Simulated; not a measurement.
# In3GaCu4Se8: levels at named points

The task, for In3GaCu4Se8: read the levels at named points of the zone under several functionals.

Computed with an electronic-structure code (DFT PBEsol, scalar-relativistic, plane waves, PAW, unless a step's input says otherwise).

That is the level of the relaxation; later steps name their own.

### Step 1. The starting structure

Symmetry: C2, No. 5, monoclinic system. Conventional cell: a = 11.463 Å, b = 11.463 Å, c = 11.517 Å, α = 90.00°, β = 90.00°, γ = 90.00°. Around Ga (site symmetry 1) lie 4 Se at 2.56 Å. In (site symmetry 1) has 4 Se at 2.56 Å as nearest neighbours. Cu (site symmetry 1) is surrounded by 4 Se at 2.41 Å. Only part of the 18 independent sites is listed.

Coordinates:

```cif
data_structure
_symmetry_space_group_name_H-M 'P 1'
_symmetry_Int_Tables_number 1
_cell_length_a 8.1054
_cell_length_b 8.1054
_cell_length_c 11.5165
_cell_angle_alpha 90.000
_cell_angle_beta 90.000
_cell_angle_gamma 90.000
_cell_volume 756.61
loop_
_atom_site_label
_atom_site_type_symbol
_atom_site_fract_x
_atom_site_fract_y
_atom_site_fract_z
_atom_site_occupancy
Ga1 Ga 0.50000 0.50000 0.50000 1
In1 In 0.50000 0.00000 0.00000 1
In2 In 0.00000 0.00000 0.50000 1
In3 In 0.00000 0.50000 0.00000 1
Ga2 Ga 0.25000 0.75000 0.25000 1
In4 In 0.25000 0.25000 0.75000 1
In5 In 0.75000 0.25000 0.25000 1
In6 In 0.75000 0.75000 0.75000 1
Cu1 Cu 0.50000 0.50000 0.00000 1
Cu2 Cu 0.50000 0.00000 0.50000 1
Cu3 Cu 0.00000 0.00000 0.00000 1
Cu4 Cu 0.00000 0.50000 0.50000 1
Cu5 Cu 0.25000 0.25000 0.25000 1
Cu6 Cu 0.25000 0.75000 0.75000 1
Cu7 Cu 0.75000 0.75000 0.25000 1
Cu8 Cu 0.75000 0.25000 0.75000 1
Se1 Se 0.26131 0.48869 0.12500 1
Se2 Se 0.26131 0.98869 0.62500 1
Se3 Se 0.76131 0.98869 0.12500 1
Se4 Se 0.76131 0.48869 0.62500 1
Se5 Se 0.48869 0.23869 0.37500 1
Se6 Se 0.48869 0.73869 0.87500 1
Se7 Se 0.98869 0.73869 0.37500 1
Se8 Se 0.98869 0.23869 0.87500 1
Se9 Se 0.23869 0.51131 0.62500 1
Se10 Se 0.23869 0.01131 0.12500 1
Se11 Se 0.73869 0.01131 0.62500 1
Se12 Se 0.73869 0.51131 0.12500 1
Se13 Se 0.01131 0.76131 0.87500 1
Se14 Se 0.01131 0.26131 0.37500 1
Se15 Se 0.51131 0.26131 0.87500 1
Se16 Se 0.51131 0.76131 0.37500 1
```

(A quick probe on a coarse mesh, which set the mesh and smearing, is not shown.)

### Step 3. Rough relaxation on the coarse mesh

Input file input.yaml:

```yaml
crystal:
  lattice:
    - [-5.73141198, -5.73141198, 0.0]
    - [5.73141198, -5.73141198, 0.0]
    - [0.0, 0.0, 11.51651497]
  atoms:
    - { symbol: Ga, position: [0.5, 0.5, 0.5] }
    - { symbol: In, position: [0.5, 0.0, 0.0] }
    - { symbol: In, position: [0.0, 0.0, 0.5] }
    - { symbol: In, position: [0.0, 0.5, 0.0] }
    - { symbol: Ga, position: [0.25, 0.75, 0.25] }
    - { symbol: In, position: [0.25, 0.25, 0.75] }
    - { symbol: In, position: [0.75, 0.25, 0.25] }
    - { symbol: In, position: [0.75, 0.75, 0.75] }
    - { symbol: Cu, position: [0.5, 0.5, 0.0] }
    - { symbol: Cu, position: [0.5, 0.0, 0.5] }
    - { symbol: Cu, position: [0.0, 0.0, 0.0] }
    - { symbol: Cu, position: [0.0, 0.5, 0.5] }
    - { symbol: Cu, position: [0.25, 0.25, 0.25] }
    - { symbol: Cu, position: [0.25, 0.75, 0.75] }
    - { symbol: Cu, position: [0.75, 0.75, 0.25] }
    - { symbol: Cu, position: [0.75, 0.25, 0.75] }
    - { symbol: Se, position: [0.26131, 0.48869, 0.125] }
    - { symbol: Se, position: [0.26131, 0.98869, 0.625] }
    - { symbol: Se, position: [0.76131, 0.98869, 0.125] }
    - { symbol: Se, position: [0.76131, 0.48869, 0.625] }
    - { symbol: Se, position: [0.48869, 0.23869, 0.375] }
    - { symbol: Se, position: [0.48869, 0.73869, 0.875] }
    - { symbol: Se, position: [0.98869, 0.73869, 0.375] }
    - { symbol: Se, position: [0.98869, 0.23869, 0.875] }
    - { symbol: Se, position: [0.23869, 0.51131, 0.625] }
    - { symbol: Se, position: [0.23869, 0.01131, 0.125] }
    - { symbol: Se, position: [0.73869, 0.01131, 0.625] }
    - { symbol: Se, position: [0.73869, 0.51131, 0.125] }
    - { symbol: Se, position: [0.01131, 0.76131, 0.875] }
    - { symbol: Se, position: [0.01131, 0.26131, 0.375] }
    - { symbol: Se, position: [0.51131, 0.26131, 0.875] }
    - { symbol: Se, position: [0.51131, 0.76131, 0.375] }
basis:
  ecutwfc: 420
kpoints:
  mp_grid: { grid: [4, 4, 2] }
hamiltonian:
  xc: pbesol
scf:
  occupations: { method: gaussian, width: 0.1 }
output:
  forces: true
  stress: true
  eigenvalues: true
relax:
  adjacent_minimum: "off"
  f_tol: 0.05
  max_steps: 80
  cell: { stress_tol: 0.5 }
```

Launch:

```console
$ dft run input.yaml --threads 8 --pin off --max-ram 22528MiB --backend cpu --events-out ev --progress --plain --runs-dir out
```

Further runs follow: the relaxation; the run at PBEsol; levels with r2SCAN.

What does the calculation give? Wanted: relaxed cell; volume; formation energy; gap, PBEsol; gap, r2SCAN.

As calculated:

| quantity | value |
| --- | --- |
| relaxed cell (conventional) | a = 11.416 Å, b = 11.424 Å, c = 11.489 Å, α = 90.00°, β = 90.03°, γ = 90.00° |
| space group (0.01 Å) | C2 (No. 5) |
| volume | 23.41 Å³/atom |
| formation energy (elements from runs with the same settings, not shown) | -0.41 eV/atom |
| gap, PBEsol | 0.01 eV |
| gap, r2SCAN | 0.16 eV, direct |

The relaxed volume is 1.0 % smaller than at the start. The gap runs from 0.01 eV (PBEsol) to 0.16 eV (r2SCAN).

Time and hardware: 5 timed runs behind this (inputs of 32 atoms) took 8.6 s to 13 min of wall time each (median 2.9 min), on 8 threads of Intel Xeon Platinum 8488C (Sapphire Rapids). For example: PBEsol single point, 8.6 s; PBEsol cell relaxation (2 runs), 2.7 to 13 min each. Each time covers all that its run computed. The hosts were shared, and the program was a development build.
